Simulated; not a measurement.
# Na7Ta8O24: the cost of one run

All numbers below are computed with an electronic-structure code (DFT PBE, plane waves, PAW, scalar-relativistic, no spin polarisation).

## Step 1: Starting point

The cell holds 39 atoms (Na7O24Ta8): a = 9.799 Å, b = 8.032 Å, c = 9.840 Å, α = 65.59°, β = 48.28°, γ = 66.12°.

Its coordinates follow in the input file.

## Step 2: Run 1

290 steps of 1.5 fs under a Langevin thermostat at 900 K.

The input, input.yaml:

```yaml
accuracy: low
crystal:
  lattice:
    - [0.0, 8.010209, 5.644183]
    - [5.714984, 0.0, 5.644183]
    - [5.714984, 8.010209, 0.0]
  atoms:
    - { symbol: Na, position: [0.86715, 0.13515, 0.38285] }
    - { symbol: Na, position: [0.63285, 0.36485, 0.11715] }
    - { symbol: Na, position: [0.13515, 0.36715, 0.61485] }
    - { symbol: Na, position: [0.36485, 0.13285, 0.88515] }
    - { symbol: Ta, position: [0.0, 0.0, 0.0] }
    - { symbol: Ta, position: [0.25, 0.75, 0.25] }
    - { symbol: Ta, position: [0.0, 0.5, 0.0] }
    - { symbol: Ta, position: [0.25, 0.25, 0.25] }
    - { symbol: O, position: [0.0995, 0.8395, 0.1505] }
    - { symbol: O, position: [0.4005, 0.6605, 0.3495] }
    - { symbol: O, position: [0.3395, 0.0995, 0.4105] }
    - { symbol: O, position: [0.1605, 0.4005, 0.0895] }
    - { symbol: O, position: [0.981, 0.233, 0.049] }
    - { symbol: O, position: [0.299, 0.487, 0.231] }
    - { symbol: O, position: [0.733, 0.981, 0.237] }
    - { symbol: O, position: [0.987, 0.299, 0.483] }
    - { symbol: O, position: [0.519, 0.267, 0.451] }
    - { symbol: O, position: [0.201, 0.013, 0.269] }
    - { symbol: O, position: [0.767, 0.519, 0.263] }
    - { symbol: O, position: [0.513, 0.201, 0.017] }
    - { symbol: Na, position: [0.36715, 0.63515, 0.88285] }
    - { symbol: Na, position: [0.13285, 0.86485, 0.61715] }
    - { symbol: Na, position: [0.86485, 0.63285, 0.38515] }
    - { symbol: Ta, position: [0.5, 0.5, 0.5] }
    - { symbol: Ta, position: [0.75, 0.25, 0.75] }
    - { symbol: Ta, position: [0.5, 0.0, 0.5] }
    - { symbol: Ta, position: [0.75, 0.75, 0.75] }
    - { symbol: O, position: [0.5995, 0.3395, 0.6505] }
    - { symbol: O, position: [0.9005, 0.1605, 0.8495] }
    - { symbol: O, position: [0.8395, 0.5995, 0.9105] }
    - { symbol: O, position: [0.6605, 0.9005, 0.5895] }
    - { symbol: O, position: [0.481, 0.733, 0.549] }
    - { symbol: O, position: [0.799, 0.987, 0.731] }
    - { symbol: O, position: [0.233, 0.481, 0.737] }
    - { symbol: O, position: [0.487, 0.799, 0.983] }
    - { symbol: O, position: [0.019, 0.767, 0.951] }
    - { symbol: O, position: [0.701, 0.513, 0.769] }
    - { symbol: O, position: [0.267, 0.019, 0.763] }
    - { symbol: O, position: [0.013, 0.701, 0.517] }
basis:
  ecutwfc: 420.0
kpoints:
  mp_grid: { grid: [1, 1, 1] }
hamiltonian:
  xc: pbe
scf:
  occupations: { method: fermi_dirac, width: 0.05 }
  lower_state_search: "off"
md:
  timestep: 1.5
  n_steps: 290
  ensemble: nvt_langevin
  temperature: 900.0
  initial_velocities: maxwell_boltzmann
  seed: 419140
  friction: 0.005
```

Run with:

```
> dft run input.yaml --threads 2 --pin off --max-ram 5120MiB --backend cpu --events-out ev --progress --plain --runs-dir out
```

Q: Estimate wall time and peak memory on 2 threads of Arm Neoverse V1, shared host.

About 27 min, with a peak of 0.71 GiB.
